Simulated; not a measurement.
# C3H7B (SMILES C=CBC) at PBE0/6-31G(d) (spherical functions)

What is the electronic atomisation energy of C3H7B at PBE0/6-31G* (spherical functions)? 

The calculation is run with an electronic-structure code.

50 further runs of the same task are left out: 50 set aside as unsound or not needed.

**1. The system as given**

C3H7B: 11 atoms, total charge 0, spin state singlet. As SMILES, `C=CBC`. The coordinates come from a PBE0-D4/def2-TZVP relaxation. This is one conformer, not always the lowest.

Bond lengths: C1–C2 1.337 Å, C2–B3 1.544 Å, B3–C4 1.560 Å, C1–H5 1.087 Å, C1–H6 1.087 Å, C2–H7 1.091 Å, B3–H8 1.203 Å, C4–H9 1.098 Å, C4–H10 1.090 Å, C4–H11 1.098 Å. Some angles: C1–C2–B3 121.1°, C2–B3–C4 121.9°, C1–C2–H7 117.6°, B3–C2–H7 121.2°, C2–C1–H5 123.0°, C2–C1–H6 120.6°, C2–B3–H8 116.7°, C4–B3–H8 121.5°, B3–C4–H9 109.7°, B3–C4–H10 115.5°.

**2. The energy at PBE0/6-31G(d) (spherical functions)**

Input file job.yaml:

```yaml
crystal:
  periodic: [false, false, false]
  atoms:
    - symbol: C
      position_ang: [-1.811200, 0.396800, 0.970100]
    - symbol: C
      position_ang: [-0.942800, -0.124700, 0.097600]
    - symbol: B
      position_ang: [0.556800, 0.239600, 0.148600]
    - symbol: C
      position_ang: [1.587000, -0.368900, -0.853000]
    - symbol: H
      position_ang: [-2.871700, 0.158400, 0.964800]
    - symbol: H
      position_ang: [-1.475800, 1.092700, 1.734300]
    - symbol: H
      position_ang: [-1.331100, -0.818800, -0.648500]
    - symbol: H
      position_ang: [0.894500, 1.017600, 1.001800]
    - symbol: H
      position_ang: [1.279900, -0.144300, -1.882900]
    - symbol: H
      position_ang: [2.618100, -0.040700, -0.722200]
    - symbol: H
      position_ang: [1.561700, -1.464800, -0.790200]
basis:
  gaussian:
    orbitals: 6-31G_st_-spherical.json
hamiltonian:
  xc: pbe0
accuracy: high
output: {orbitals: {seedname: orbitals}}
```

The basis set 6-31G* is read from a file made from the Basis Set Exchange's data (not shown).

The run is started by

```
$ dft run job.yaml --threads 1 --pin off --max-ram 3480MiB --events-out events.jsonl --progress --plain --runs-dir runs
```

The log of the run:

```text
Warning: RAYON_NUM_THREADS=1 ignored (pool sized by the plan → 1); use --threads N
Functional definition: PBE0
  name "PBE0"
  parameter a = 0.25
  parameter kappa = 0.804
  parameter beta = 0.06672455060314922
  exchange = (1 - a)*pbe_x(kappa = kappa, mu = beta*pi^2/3) + a*exact_x
  correlation = pbe_c(beta = beta)
1762 factors; integrals over basis functions are off by at most 4.1e-9 eV
mean field evaluation 1: about -3890.2476 eV, gradient 4.6e1 eV
mean field evaluation 2: about -3890.3707 eV, gradient 4.5e1 eV
mean field evaluation 4: about -3895.5253 eV, gradient 2.5e0 eV
mean field evaluation 8: about -3895.5296 eV, gradient 5.6e-2 eV
mean field evaluation 16: about -3895.5297 eV, gradient 2.3e-6 eV
mean field -3895.52965370 eV, -143.1580742885 hartree, gradient 8.8e-9 eV, S^2 0.000000; 0 other end points of the search recorded, 0 dependent functions left out
reference -3895.52965554 eV, -143.1580743561 hartree; 15, 15 occupied and 55, 55 virtual orbitals, 1762 factors
Total energy: -3895.52965554 eV, -143.1580743561 hartree
```

It took 5.4 s on 1 thread of Arm Neoverse V1, shared host; peak memory 0.21 GiB.

**3. The B atom, same level**

Input file job.yaml:

```yaml
crystal:
  periodic: [false, false, false]
  atoms:
    - {symbol: B, position_ang: [0.000000, 0.000000, 0.000000]}
basis:
  gaussian: {orbitals: 6-31G_st_-spherical.json}
magnetization: {spin_polarized: true, initial_magnetization: 1}
hamiltonian: {xc: pbe0}
accuracy: high
```

The basis set 6-31G* is read from a file made from the Basis Set Exchange's data (not shown).

The run is started by

```
$ dft run job.yaml --threads 1 --pin off --max-ram 3480MiB --events-out events.jsonl --progress --plain --runs-dir runs
```

The log of the run:

```text
Warning: RAYON_NUM_THREADS=1 ignored (pool sized by the plan → 1); use --threads N
[... 7 set-up lines as earlier in the session ...]
96 factors; integrals over basis functions are off by at most 1.6e-9 eV
mean field evaluation 1: about -669.6042 eV, gradient 2.5e0 eV
mean field evaluation 2: about -669.6514 eV, gradient 4.6e-1 eV
mean field evaluation 4: about -669.6486 eV, gradient 4.5e-1 eV
mean field evaluation 8: about -669.6502 eV, gradient 2.3e-4 eV
mean field -669.65022463 eV, -24.6091918499 hartree, gradient 8.2e-8 eV, S^2 0.751737; 0 other end points of the search recorded, 0 dependent functions left out
reference -669.65022596 eV, -24.6091918989 hartree; 3, 2 occupied and 11, 12 virtual orbitals, 96 factors
Total energy: -669.65022596 eV, -24.6091918989 hartree
```

It took 0.32 s on 1 thread of Arm Neoverse V1, shared host.

**4. The C atom**

Input file in.yaml:

```yaml
crystal:
  periodic: [false, false, false]
  atoms:
    - {symbol: C, position_ang: [0.000000, 0.000000, 0.000000]}
basis:
  gaussian:
    orbitals: 6-31G_st_-spherical.json
magnetization:
  spin_polarized: true
  initial_magnetization: 2
hamiltonian:
  xc: pbe0
accuracy: high
```

The basis set 6-31G* is read from a file made from the Basis Set Exchange's data (not shown).

Run the same way, it converges to -37.79246 Eh (log not shown).

**5. The H atom at the same level**

Input file input.yaml:

```yaml
crystal:
  periodic: [false, false, false]
  atoms:
    - {symbol: H, position_ang: [0.000000, 0.000000, 0.000000]}
basis:
  gaussian:
    orbitals: "6-31G*"
magnetization:
  spin_polarized: true
  initial_magnetization: 1
hamiltonian:
  xc: pbe0
accuracy: high
```

Run the same way, it converges to -0.49911 Eh (log not shown).

**6. Outcome**

Level: PBE0/6-31G* (spherical functions).

| quantity | value |
| --- | --- |
| molecule: total energy | -143.15807 Eh |
| molecule: HOMO energy | -7.97 eV |
| molecule: LUMO energy | -1.27 eV |
| molecule: HOMO–LUMO gap | 6.70 eV |
| B atom: total energy | -24.60919 Eh |
| B atom: ⟨S²⟩ | 0.752 |
| C atom: total energy | -37.79246 Eh |
| C atom: ⟨S²⟩ | 2.002 |
| H atom: total energy | -0.49911 Eh |
| H atom: ⟨S²⟩ | 0.750 |
| electronic atomisation energy | 45.654 eV |

Taking the molecule apart into free atoms costs 45.65 eV (4405 kJ/mol), before zero-point energy and without spin-orbit coupling.
